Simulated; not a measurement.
# Na3Y: a trial structure relaxed

Aim: relax Na3Y from this start, ReO3 type (Pm-3m, No. 221), and see where it ends.

Program: an electronic-structure code. Level of theory: DFT PBE, scalar-relativistic, plane waves, PAW. These are calculated values, not measurements.

### Step 1. The system as given

It takes space group Pm-3m (No. 221, cubic). Conventional cell: a = 4.824 Å, b = 4.824 Å, c = 4.824 Å, α = 90.00°, β = 90.00°, γ = 90.00°. Na (site symmetry 4/mmm) has 2 Y at 2.41 Å as nearest neighbours. Y (site symmetry m-3m) is surrounded by 6 Na at 2.41 Å.

As a file:

```cif
data_structure
_symmetry_space_group_name_H-M 'P 1'
_symmetry_Int_Tables_number 1
_cell_length_a 4.8238
_cell_length_b 4.8238
_cell_length_c 4.8238
_cell_angle_alpha 90.000
_cell_angle_beta 90.000
_cell_angle_gamma 90.000
_cell_volume 112.24
loop_
_atom_site_label
_atom_site_type_symbol
_atom_site_fract_x
_atom_site_fract_y
_atom_site_fract_z
_atom_site_occupancy
Na1 Na 0.50000 0.00000 0.00000 1
Na2 Na 0.00000 0.50000 0.00000 1
Na3 Na 0.00000 0.00000 0.50000 1
Y1 Y 0.00000 0.00000 0.00000 1
```

This is candidate A: ReO3 type (Pm-3m, No. 221).

### Step 2. Probe: one point at the start (candidate A)

Contents of input.yaml:

```yaml
crystal:
  lattice:
    - [4.8237781931, 0.0, 0.0]
    - [0.0, 4.8237781931, 0.0]
    - [0.0, 0.0, 4.8237781931]
  atoms:
    - { symbol: Na, position: [0.5, 0.0, 0.0] }
    - { symbol: Na, position: [0.0, 0.5, 0.0] }
    - { symbol: Na, position: [0.0, 0.0, 0.5] }
    - { symbol: "Y", position: [0.0, 0.0, 0.0] }
basis:
  ecutwfc: 420
kpoints:
  mp_grid: { grid: [4, 4, 4] }
hamiltonian:
  xc: pbe
scf:
  occupations: { method: gaussian, width: 0.1 }
  lower_state_search: "off"
output:
  forces: true
  stress: true
  eigenvalues: true
```

Command:

```console
$ dft run input.yaml --threads 1 --pin off --max-ram 2560MiB --backend cpu --events-out ev --progress --plain --runs-dir out
```

Log (excerpt; [...] marks lines left out):

```text
Warning: RAYON_NUM_THREADS=1 ignored (pool sized by the plan → 1); use --threads N
[...]
Pseudopotentials: kind: paw
Pseudopotential: Na, paw, valence charge 9, recommended cutoff 420 eV (normal), Na.paw
Pseudopotential: Y, paw, valence charge 11, recommended cutoff 420 eV (normal), Y.paw
Functional definition: PBE
[...]
Crystal: 4 atoms, lattice volume = 112.244 Å³
Basis set: ecut = 420 eV, 2109 PW (Γ), exchange–correlation on 72×72×72 points (8 copies of the dense FFT grid, shifted against one another)
Bands: 23, of which v1, the nominal top of the filled ones, is band 19 counted from 1 (18 counted from 0)
Symmetry: 48 space group operations
Space group: Pm-3m (ITA 221), of the structure as read, at distance tolerance 4.8e-5 Å
k-points: 10 of 64
[...]
SCF iter   1: F=—  HF=-8298.567148 eV  |F-HF|=—  |Δ(HF+E_count)|=         —  Δρ=3.62e-2  dr2=4.91e0  ethr=1.77e-3  ⟨swp⟩=5.1  Hψ=1040  notcnv=0
[...]
SCF iter   9: F=-8297.486135 eV  HF=-8297.486135 eV  |F-HF|=8.09e-10  |Δ(HF+E_count)|=   4.12e-7  Δρ=3.21e-6  dr2=2.03e-8  ethr=2.63e-10  ⟨swp⟩=3.7  Hψ=899  notcnv=0
[...]
SCF converged after 9 iterations
Free energy (F): -8297.486135 eV
[...]
E sigma→0 (E₀):  -8297.461706 eV
Entropy (-TS):   -0.048857 eV (-12.214 meV/atom)
Fermi energy:    4.776368 eV
[...]
--- Forces (eV/Å), atoms counted from 1 ---
  atom   1  Na    -0.00000000    -0.00000000    -0.00000000
  atom   2  Na     0.00000000    -0.00000000     0.00000000
  atom   3  Na     0.00000000    -0.00000000     0.00000000
  atom   4  Y      0.00000000    -0.00000000    -0.00000000
[...]
--- Stress (GPa, compression-positive) ---
       18.569967      -0.000000       0.000000
        0.000000      18.569967       0.000000
        0.000000      -0.000000      18.569967
  P = ⅓ Tr σ = 18.5700 GPa (185.700 kbar)
--- Band table (eV; the first three rows and the last of 10) ---
  k-point 0: bands = ["-49.0445", "-49.0298", "-49.0298", "-38.8544", "-21.7338", "-21.7338", "-21.7338", "-20.8188", "-20.8188", "-20.8188", "-20.8041", "-20.8041", "-20.8041", "-18.5567", "-18.5567", "-18.5567", "1.1814", "4.8058", "4.8058", "5.1609", "5.1609", "5.1609", "7.4509"]
[...]
```

Run time: 1.1 s. Hardware: 1 thread of INTEL XEON PLATINUM 8581C at 2.30GHz (Emerald Rapids), shared host; peak memory 0.4 GiB.

The probe gives pressure 18.6 GPa, largest force 0.00 eV/Å, gap on this mesh none (metal). Stress or forces are large, so a loose relaxation on a coarse mesh comes first.

### Step 3. A loose first relaxation (candidate A)

input.yaml: that of step 2 with these lines changed.

```diff
@@ -23 +23,6 @@
   eigenvalues: true
+relax:
+  adjacent_minimum: "off"
+  f_tol: 0.04
+  max_steps: 70
+  cell: { stress_tol: 0.4 }
```

Command:

```console
$ dft run input.yaml --threads 1 --pin off --max-ram 2560MiB --backend cpu --events-out ev --progress --plain --runs-dir out
```

Log:

```text
Warning: RAYON_NUM_THREADS=1 ignored (pool sized by the plan → 1); use --threads N
Engine: dft, x86_64-unknown-linux-gnu
[... 4 set-up lines as earlier in the session ...]
  parameter kappa = 0.804
  parameter beta = 0.06672455060314922
  exchange = pbe_x(kappa = kappa, mu = beta*pi^2/3)
  correlation = pbe_c(beta = beta)
Crystal: 4 atoms, lattice volume = 112.244 Å³
Basis set: ecut = 420 eV, 2109 PW (Γ), exchange–correlation on 72×72×72 points (8 copies of the dense FFT grid, shifted against one another)
Bands: 23, of which v1, the nominal top of the filled ones, is band 19 counted from 1 (18 counted from 0)
[... 2 set-up lines as earlier in the session ...]
k-points: 10 of 64
Non-local potential: Na, projectors of the file, l = 0: 3, l = 1: 2, l = 2: 1
Non-local potential: Y, projectors of the file, l = 0: 3, l = 1: 2, l = 2: 2, l = 3: 1
PAW form: soft (Blöchl's): semilocal exchange-correlation on the pseudo side does not see the compensation charge
PAW one-centre angular grid: Na, 110 points (default); XC on 64 Gauss nodes
PAW one-centre angular grid: Y, 590 points (default); XC on 64 Gauss nodes
Initial density: superposition of atomic densities (neutral atoms: chi_scale 0, normalization atom), corrected by the library's trained network
Initial wavefunctions: pseudopotential atomic-orbital guess
Functional: x = pbe(κ = 0.804, μ = 0.2195149727645171), c = pbe(β = 0.06672455060314922)
SCF iter   1: F=—  HF=-8298.567148 eV  |F-HF|=—  |Δ(HF+E_count)|=         —  Δρ=3.62e-2  dr2=4.91e0  ethr=1.77e-3  ⟨swp⟩=5.1  Hψ=1040  notcnv=0
preconditioner: auto → LDOS  [insulator: Δε(μ)=0.324 eV  Ē_g=2.253 eV  σ=0.100 eV  W_gap=0.72  n_scr=26 (ndim 8)  ℏωp=8.6 eV  f_vac=0.119  D(μ)=3.42/eV (n_scr^D=26)  ε∞_Penn≈15.5  β→1.0]
SCF iter   2: F=—  HF=-8297.355345 eV  |F-HF|=—  |Δ(HF+E_count)|=    1.21e0  Δρ=1.45e-2  dr2=3.74e-1  ethr=1.77e-3  ⟨swp⟩=3.0  Hψ=548  notcnv=0  defer=1
SCF iter   3: F=—  HF=-8297.492337 eV  |F-HF|=—  |Δ(HF+E_count)|=   1.37e-1  Δρ=6.49e-3  dr2=5.62e-2  ethr=9.85e-4  ⟨swp⟩=3.0  Hψ=428  notcnv=0  defer=1
SCF iter   4: F=—  HF=-8297.485098 eV  |F-HF|=—  |Δ(HF+E_count)|=   7.24e-3  Δρ=1.82e-3  dr2=5.28e-3  ethr=1.48e-4  ⟨swp⟩=2.0  Hψ=428  notcnv=0  defer=1
SCF iter   5: F=—  HF=-8297.485915 eV  |F-HF|=—  |Δ(HF+E_count)|=   8.17e-4  Δρ=7.00e-4  dr2=4.61e-4  ethr=1.39e-5  ⟨swp⟩=2.0  Hψ=384  notcnv=0  defer=1
SCF iter   6: F=—  HF=-8297.486092 eV  |F-HF|=—  |Δ(HF+E_count)|=   1.77e-4  Δρ=2.40e-4  dr2=1.42e-4  ethr=1.21e-6  ⟨swp⟩=2.1  Hψ=379  notcnv=0  defer=1
SCF iter   7: F=—  HF=-8297.486125 eV  |F-HF|=—  |Δ(HF+E_count)|=   3.25e-5  Δρ=9.87e-5  dr2=3.22e-5  ethr=3.73e-7  ⟨swp⟩=2.0  Hψ=264  notcnv=0  defer=1
SCF iter   8: F=—  HF=-8297.486135 eV  |F-HF|=—  |Δ(HF+E_count)|=   1.07e-5  Δρ=3.52e-5  dr2=4.55e-6  ethr=8.48e-8  ⟨swp⟩=2.0  Hψ=384  notcnv=0  defer=1
SCF iter   9: F=-8297.486135 eV  HF=-8297.486135 eV  |F-HF|=8.09e-10  |Δ(HF+E_count)|=   4.12e-7  Δρ=3.21e-6  dr2=2.03e-8  ethr=2.63e-10  ⟨swp⟩=3.7  Hψ=899  notcnv=0
SCF 1 converged in 9 iterations: F = -8297.486135 eV  dr2 = 2.03e-8
relax step   1: F+E_penalty+E_count = -8297.48613508 eV  Δ(F+E_penalty+E_count) = +0.000e0 eV  max|allowed force component| = 1.959e-29 eV/Å  Δτ_max = 0.0000 Å  P = +18.570 GPa  Ω = 112.244 Å³  (9 SCF iters, dr2 threshold 1.00e-7 eV, accepted)
Crystal: 4 atoms, lattice volume = 129.473 Å³
Basis set: ecut = 420 eV, 2517 PW (Γ), exchange–correlation on 72×72×72 points (8 copies of the dense FFT grid, shifted against one another)
Initial density: handed on by an earlier stage of this run
Initial wavefunctions: those handed on with the density
iter 1 solved again at ethr=7.70e-4 eV; its pass at ethr=3.10e-3 eV (dr2=2.93e-1 eV) is discarded
SCF iter   1: F=—  HF=-8299.202752 eV  |F-HF|=—  |Δ(HF+E_count)|=         —  Δρ=9.39e-3  dr2=2.91e-1  ethr=7.70e-4  ⟨swp⟩=1.0  Hψ=1151  notcnv=0
preconditioner: auto → LDOS  [metal: Δε(μ)=0.067 eV  Ē_g=1.664 eV  σ=0.100 eV  W_gap=0.33  n_scr=26 (ndim 8)  ℏωp=8.0 eV  f_vac=0.067  D(μ)=5.56/eV (n_scr^D=56)  β→1.0]
SCF iter   2: F=—  HF=-8299.150804 eV  |F-HF|=—  |Δ(HF+E_count)|=   5.19e-2  Δρ=5.04e-3  dr2=8.80e-2  ethr=7.67e-4  ⟨swp⟩=2.0  Hψ=285  notcnv=0
SCF iter   3: F=—  HF=-8299.147401 eV  |F-HF|=—  |Δ(HF+E_count)|=   3.40e-3  Δρ=2.91e-3  dr2=9.07e-3  ethr=2.32e-4  ⟨swp⟩=2.7  Hψ=382  notcnv=0
SCF iter   4: F=—  HF=-8299.146267 eV  |F-HF|=—  |Δ(HF+E_count)|=   1.13e-3  Δρ=1.07e-3  dr2=1.34e-3  ethr=2.39e-5  ⟨swp⟩=2.0  Hψ=419  notcnv=0
SCF iter   5: F=—  HF=-8299.146714 eV  |F-HF|=—  |Δ(HF+E_count)|=   4.46e-4  Δρ=3.32e-4  dr2=2.14e-4  ethr=3.52e-6  ⟨swp⟩=2.0  Hψ=383  notcnv=0
SCF iter   6: F=—  HF=-8299.146824 eV  |F-HF|=—  |Δ(HF+E_count)|=   1.10e-4  Δρ=7.93e-5  dr2=1.27e-5  ethr=5.63e-7  ⟨swp⟩=3.0  Hψ=439  notcnv=0
SCF iter   7: F=-8299.146831 eV  HF=-8299.146830 eV  |F-HF|=2.96e-7  |Δ(HF+E_count)|=   6.54e-6  Δρ=1.40e-5  dr2=2.77e-7  ethr=1.05e-9  ⟨swp⟩=4.0  Hψ=1045  notcnv=0
SCF 2 converged in 7 iterations: F = -8299.146831 eV  dr2 = 2.77e-7
relax step   2: F+E_penalty+E_count = -8299.14683057 eV  Δ(F+E_penalty+E_count) = -1.661e0 eV  max|allowed force component| = 8.713e-29 eV/Å  Δτ_max = 0.0000 Å  P = +12.798 GPa  Ω = 129.473 Å³  energy of the carried Pulay correction = -5.229e-4 eV  (7 SCF iters, dr2 threshold 4.00e-7 eV, accepted)
Crystal: 4 atoms, lattice volume = 148.194 Å³
Basis set: ecut = 420 eV, 2945 PW (Γ), exchange–correlation on 72×72×72 points (8 copies of the dense FFT grid, shifted against one another)
iter 1 solved again at ethr=3.64e-4 eV; its pass at ethr=3.10e-3 eV (dr2=1.38e-1 eV) is discarded
SCF iter   1: F=—  HF=-8300.421642 eV  |F-HF|=—  |Δ(HF+E_count)|=         —  Δρ=6.01e-3  dr2=1.37e-1  ethr=3.64e-4  ⟨swp⟩=1.0  Hψ=1137  notcnv=0
preconditioner: auto → LDOS  [metal: Δε(μ)=0.097 eV  Ē_g=1.522 eV  σ=0.100 eV  W_gap=0.49  n_scr=26 (ndim 8)  ℏωp=7.5 eV  f_vac=0.086  D(μ)=5.37/eV (n_scr^D=32)  β→1.0]
SCF iter   2: F=—  HF=-8300.395604 eV  |F-HF|=—  |Δ(HF+E_count)|=   2.60e-2  Δρ=3.11e-3  dr2=3.53e-2  ethr=3.61e-4  ⟨swp⟩=2.0  Hψ=273  notcnv=0
SCF iter   3: F=—  HF=-8300.396518 eV  |F-HF|=—  |Δ(HF+E_count)|=   9.14e-4  Δρ=1.85e-3  dr2=4.29e-3  ethr=9.30e-5  ⟨swp⟩=3.0  Hψ=400  notcnv=0
SCF iter   4: F=—  HF=-8300.395826 eV  |F-HF|=—  |Δ(HF+E_count)|=   6.92e-4  Δρ=6.66e-4  dr2=6.40e-4  ethr=1.13e-5  ⟨swp⟩=2.0  Hψ=418  notcnv=0
SCF iter   5: F=—  HF=-8300.396042 eV  |F-HF|=—  |Δ(HF+E_count)|=   2.16e-4  Δρ=1.68e-4  dr2=7.33e-5  ethr=1.68e-6  ⟨swp⟩=2.0  Hψ=383  notcnv=0
SCF iter   6: F=—  HF=-8300.396146 eV  |F-HF|=—  |Δ(HF+E_count)|=   1.04e-4  Δρ=4.86e-5  dr2=4.87e-6  ethr=1.93e-7  ⟨swp⟩=2.5  Hψ=403  notcnv=0
SCF iter   7: F=-8300.396148 eV  HF=-8300.396148 eV  |F-HF|=1.44e-8  |Δ(HF+E_count)|=   1.67e-6  Δρ=9.17e-6  dr2=1.94e-7  ethr=1.05e-9  ⟨swp⟩=3.6  Hψ=973  notcnv=0
SCF 3 converged in 7 iterations: F = -8300.396148 eV  dr2 = 1.94e-7
relax step   3: F+E_penalty+E_count = -8300.39614767 eV  Δ(F+E_penalty+E_count) = -1.249e0 eV  max|allowed force component| = 3.104e-30 eV/Å  Δτ_max = 0.0000 Å  P = +8.884 GPa  Ω = 148.194 Å³  energy of the carried Pulay correction = -1.014e-3 eV  (7 SCF iters, dr2 threshold 4.00e-7 eV, accepted)
[... from here on, the SCF cycles and remarks between the steps are left out ...]
relax step   4: F+E_penalty+E_count = -8301.33142806 eV  Δ(F+E_penalty+E_count) = -9.353e-1 eV  max|allowed force component| = 1.959e-29 eV/Å  Δτ_max = 0.0000 Å  P = +5.800 GPa  Ω = 168.842 Å³  energy of the carried Pulay correction = -1.480e-3 eV  (7 SCF iters, dr2 threshold 4.00e-7 eV, accepted)
relax step   5: F+E_penalty+E_count = -8301.94691057 eV  Δ(F+E_penalty+E_count) = -6.155e-1 eV  max|allowed force component| = 2.505e-29 eV/Å  Δτ_max = 0.0000 Å  P = +2.997 GPa  Ω = 191.323 Å³  energy of the carried Pulay correction = -1.919e-3 eV  (7 SCF iters, dr2 threshold 4.00e-7 eV, accepted)
relax step   6: F+E_penalty+E_count = -8302.16641858 eV  Δ(F+E_penalty+E_count) = -2.195e-1 eV  max|allowed force component| = 1.578e-29 eV/Å  Δτ_max = 0.0000 Å  P = -0.148 GPa  Ω = 215.716 Å³  energy of the carried Pulay correction = -2.329e-3 eV  (6 SCF iters, dr2 threshold 4.00e-7 eV, accepted)
relax step   7: F+E_penalty+E_count = -8302.71521456 eV  Δ(F+E_penalty+E_count) = -5.488e-1 eV  max|allowed force component| = 1.464e-29 eV/Å  Δτ_max = 0.0000 Å  P = +3.081 GPa  Ω = 215.716 Å³  stress off target by 3.08e0 GPa  SCF on the basis re-selected at this cell (its energy is not comparable with the rows above)  (9 SCF iters)
relax step   8: F+E_penalty+E_count = -8303.12861674 eV  Δ(F+E_penalty+E_count) = -4.134e-1 eV  max|allowed force component| = 4.957e-29 eV/Å  Δτ_max = 0.0000 Å  P = +2.018 GPa  Ω = 242.099 Å³  energy of the carried Pulay correction = -5.743e-4 eV  (7 SCF iters, dr2 threshold 4.00e-7 eV, accepted)
relax step   9: F+E_penalty+E_count = -8303.41092412 eV  Δ(F+E_penalty+E_count) = -2.823e-1 eV  max|allowed force component| = 4.626e-29 eV/Å  Δτ_max = 0.0000 Å  P = +1.206 GPa  Ω = 270.549 Å³  energy of the carried Pulay correction = -1.181e-3 eV  (6 SCF iters, dr2 threshold 4.00e-7 eV, accepted)
relax step  10: F+E_penalty+E_count = -8303.57407294 eV  Δ(F+E_penalty+E_count) = -1.631e-1 eV  max|allowed force component| = 1.417e-29 eV/Å  Δτ_max = 0.0000 Å  P = +0.482 GPa  Ω = 301.960 Å³  energy of the carried Pulay correction = -1.738e-3 eV  (5 SCF iters, dr2 threshold 4.00e-7 eV, accepted)
relax step  11: F+E_penalty+E_count = -8303.60718515 eV  Δ(F+E_penalty+E_count) = -3.311e-2 eV  max|allowed force component| = 3.214e-29 eV/Å  Δτ_max = 0.0000 Å  P = -0.053 GPa  Ω = 327.172 Å³  energy of the carried Pulay correction = -2.119e-3 eV  (5 SCF iters, dr2 threshold 4.00e-7 eV, accepted)
Basis set: ecut = 420 eV, 6403 PW (Γ), exchange–correlation on 96×96×96 points (8 copies of the dense FFT grid, shifted against one another)
iter 1 solved again at ethr=8.62e-6 eV; its pass at ethr=3.10e-3 eV (dr2=3.28e-3 eV) is discarded
SCF iter   1: F=—  HF=-8303.530329 eV  |F-HF|=—  |Δ(HF+E_count)|=         —  Δρ=1.34e-3  dr2=3.10e-3  ethr=8.62e-6  ⟨swp⟩=2.4  Hψ=1547  notcnv=0
preconditioner: auto → LDOS  [insulator: Δε(μ)=0.136 eV  Ē_g=1.259 eV  σ=0.100 eV  W_gap=0.60  n_scr=32 (ndim 8)  ℏωp=5.0 eV  f_vac=0.309  D(μ)=2.14/eV (n_scr^D=6)  ε∞_Penn≈17.0  β→1.0]
SCF iter   2: F=—  HF=-8303.664633 eV  |F-HF|=—  |Δ(HF+E_count)|=   1.34e-1  Δρ=6.90e-4  dr2=3.43e-3  ethr=8.16e-6  ⟨swp⟩=2.9  Hψ=455  notcnv=0
SCF iter   3: F=—  HF=-8303.659432 eV  |F-HF|=—  |Δ(HF+E_count)|=   5.20e-3  Δρ=2.18e-4  dr2=4.05e-4  ethr=8.16e-6  ⟨swp⟩=2.9  Hψ=419  notcnv=0
SCF iter   4: F=—  HF=-8303.664326 eV  |F-HF|=—  |Δ(HF+E_count)|=   4.89e-3  Δρ=1.01e-4  dr2=5.47e-5  ethr=1.07e-6  ⟨swp⟩=2.0  Hψ=269  notcnv=0
SCF iter   5: F=—  HF=-8303.664494 eV  |F-HF|=—  |Δ(HF+E_count)|=   1.68e-4  Δρ=1.48e-5  dr2=1.49e-6  ethr=1.44e-7  ⟨swp⟩=2.0  Hψ=390  notcnv=0
SCF iter   6: F=—  HF=-8303.664567 eV  |F-HF|=—  |Δ(HF+E_count)|=   7.23e-5  Δρ=1.40e-6  dr2=1.90e-8  ethr=3.91e-9  ⟨swp⟩=3.4  Hψ=441  notcnv=0
SCF iter   7: F=—  HF=-8303.664567 eV  |F-HF|=—  |Δ(HF+E_count)|=   3.84e-8  Δρ=1.09e-6  dr2=1.17e-8  ethr=6.74e-12  ⟨swp⟩=6.3  Hψ=873  notcnv=0
SCF iter   8: F=-8303.664567 eV  HF=-8303.664567 eV  |F-HF|=1.82e-12  |Δ(HF+E_count)|=   6.57e-9  Δρ=1.33e-7  dr2=3.20e-10  ethr=6.74e-12  ⟨swp⟩=3.1  Hψ=754  notcnv=0
SCF 12 converged in 8 iterations: F = -8303.664567 eV  dr2 = 3.20e-10
relax step  12: F+E_penalty+E_count = -8303.66456665 eV  Δ(F+E_penalty+E_count) = -5.738e-2 eV  max|allowed force component| = 2.819e-29 eV/Å  Δτ_max = 0.0000 Å  P = +0.272 GPa  Ω = 327.172 Å³  stress off target by 2.72e-1 GPa  SCF on the basis re-selected at this cell (its energy is not comparable with the rows above)  (8 SCF iters)
basis re-selected at this cell: Δ(F+E_penalty+E_count) = -5.738e-2 eV, ΔP = +0.325 GPa vs the last step (what re-selecting the basis moved, of the pressure what is left beyond the Pulay correction that the steps carried, after the strain that the cell walked since its last selection, with what the two solves' SCF thresholds leave and, on support functions, any second-order correction that the steps lacked; it is no measure of the basis error at this ecutwfc). The dense FFT grid was sized anew with the basis: this SCF ran on 48×48×48 points, the steps before it on 45×45×45, so part of this shift can come from that change (see relax.cell in the input reference). This SCF's stress stands 2.72e-1 GPa from its target on what of the cell is left free (relax.cell.stress_tol is 4.00e-1 GPa) and its largest allowed force component is 2.82e-29 eV/Å (relax.f_tol is 4.00e-2 eV/Å): within both
SCF converged after 8 iterations
Free energy (F): -8303.664567 eV
Harris-Foulkes:  -8303.664567 eV  (|F-HF|=1.82e-12)
Internal energy: -8303.654507 eV  (E = F + TS)
E sigma→0 (E₀):  -8303.659537 eV
Entropy (-TS):   -0.010060 eV (-2.515 meV/atom)
Fermi energy:    -0.124515 eV
--- Per-component energies (eV) ---
  E_band       = -1008.785778
  E_kinetic    = 661.719016
  E_local      = -6503.845270  (includes V_loc(G=0)·N_el)
  E_nonlocal   = 396.014165
  E_hartree    = 2475.790965
  E_xc         = -283.822399
  E_vxc        = -340.745275  (∫ρ·V_xc dr)
  E_paw        = -3615.042133  (= ΣΔE_a)
  E_vpaw       = -173.509384  (= ΣTr[D̂ρ^β])
  E_aug_tail   = -0.000105  (compensation charges beyond the density's cutoff)
  E_ewald      = -1434.468745
  E_smearing   = -0.010060  (= −TS)
  E_closure    = 0.000000  (closes the sum)
  Σ components = -8303.664567   (vs F -8303.664567, Δ=0.00e0)
--- Forces (eV/Å), atoms counted from 1 ---
  atom   1  Na    -0.00000000     0.00000000     0.00000000
  atom   2  Na     0.00000000    -0.00000000     0.00000000
  atom   3  Na    -0.00000000     0.00000000     0.00000000
  atom   4  Y      0.00000000    -0.00000000     0.00000000
  max |Σ_I F_I| component: 3.87e-29 eV/Å
--- Stress (GPa, compression-positive) ---
        0.272238       0.000000       0.000000
        0.000000       0.272238       0.000000
        0.000000       0.000000       0.272238
  P = ⅓ Tr σ = 0.2722 GPa (2.722 kbar)
--- Band table (eV; the first three rows and the last of 10) ---
  k-point 0: bands = ["-53.0031", "-53.0030", "-53.0030", "-44.5747", "-24.9424", "-24.9424", "-24.9424", "-24.9272", "-24.9272", "-24.9272", "-24.9271", "-24.9271", "-24.9271", "-24.5094", "-24.5094", "-24.5094", "-2.5849", "-0.3212", "-0.3212", "0.5475", "0.5475", "0.5475", "0.8694"]
  k-point 1: bands = ["-53.0031", "-53.0030", "-53.0030", "-44.5747", "-24.9424", "-24.9424", "-24.9375", "-24.9273", "-24.9272", "-24.9272", "-24.9272", "-24.9272", "-24.9271", "-24.5147", "-24.5095", "-24.5095", "-2.4479", "-0.4388", "-0.2943", "0.3271", "0.4451", "0.4451", "0.5544"]
  k-point 2: bands = ["-53.0030", "-53.0030", "-53.0030", "-44.5747", "-24.9423", "-24.9423", "-24.9322", "-24.9275", "-24.9272", "-24.9272", "-24.9272", "-24.9272", "-24.9271", "-24.5202", "-24.5095", "-24.5095", "-2.2673", "-0.7304", "-0.2663", "0.1661", "0.3791", "0.3791", "0.5613"]
  k-point 9: bands = ["-53.0030", "-53.0030", "-53.0030", "-44.5748", "-24.9331", "-24.9318", "-24.9318", "-24.9276", "-24.9276", "-24.9276", "-24.9268", "-24.9268", "-24.9268", "-24.5204", "-24.5204", "-24.5204", "-1.5198", "-0.1691", "-0.1691", "-0.1691", "0.0899", "0.0899", "0.0899"]
--- Relaxed structure (10 steps of the walk, 10 accepted, 2 SCFs on fresh bases) ---
  F+E_penalty+E_count = -8303.66456665 eV   max|allowed force component| = 2.819e-29 eV/Å   (the final SCF, on the basis selected at the relaxed cell)
  cell:  # Å, volume = 327.1720 Å³
    - [6.890626611277954, 1.5551899974184942e-32, -1.79753461476142e-33]
    - [1.5511776433676873e-32, 6.890626611277954, 0.0]
    - [-2.3111159332646823e-33, 0.0, 6.890626611277955]
  atoms:
    - { symbol: Na, position: [0.49999999999999994, 1.253975167877322e-38, 8.122916082859032e-40] }
    - { symbol: Na, position: [1.665197765083982e-38, 0.49999999999999994, 8.122915871128433e-40] }
    - { symbol: Na, position: [-3.2085518683489547e-38, 3.5283916248549934e-38, 0.5] }
    - { symbol: Y, position: [-5.482968285938821e-38, 4.619908518253425e-39, 4.061458005162722e-39] }
```

Wall time 17 s (1 thread of INTEL XEON PLATINUM 8581C at 2.30GHz (Emerald Rapids), shared host); peak memory 0.54 GiB.

Relaxation path:

| step | energy from step 1 (eV/cell) | largest force component (eV/Å) | pressure (GPa) | volume (Å³) |
| --- | --- | --- | --- | --- |
| 1 | 0.0000 | 0.0000 | 18.57 | 112.24 |
| 2 | -1.6607 | 0.0000 | 12.80 | 129.47 |
| 3 | -2.9100 | 0.0000 | 8.88 | 148.19 |
| 4 | -3.8453 | 0.0000 | 5.80 | 168.84 |
| 5 | -4.4608 | 0.0000 | 3.00 | 191.32 |
| 6 | -4.6803 | 0.0000 | -0.15 | 215.72 |
| 7 | -5.2291 | 0.0000 | 3.08 | 215.72 |
| 8 | -5.6425 | 0.0000 | 2.02 | 242.10 |
| 9 | -5.9248 | 0.0000 | 1.21 | 270.55 |
| 10 | -6.0879 | 0.0000 | 0.48 | 301.96 |
| 11 | -6.1211 | 0.0000 | -0.05 | 327.17 |
| 12 | -6.1784 | 0.0000 | 0.27 | 327.17 |

Step 1 is the start. Steps 7, 12 each repeat the geometry before them on a plane-wave basis chosen anew, so the energy can jump there without any move.

|  | before | after | change |
| --- | --- | --- | --- |
| a (Å) | 4.824 | 6.891 | +42.8 % |
| b (Å) | 4.824 | 6.891 | +42.8 % |
| c (Å) | 4.824 | 6.891 | +42.8 % |
| volume (Å³/atom) | 28.06 | 81.79 | +191.5 % |
| shortest distance (Å) | 2.412 | 3.445 | +42.8 % |
| space group (0.01 Å) | Pm-3m | Pm-3m | same |

Forces and stress were held to the start's 48 operations: a distortion of lower symmetry was not tested.

(Part 1 of 2 ends here.)
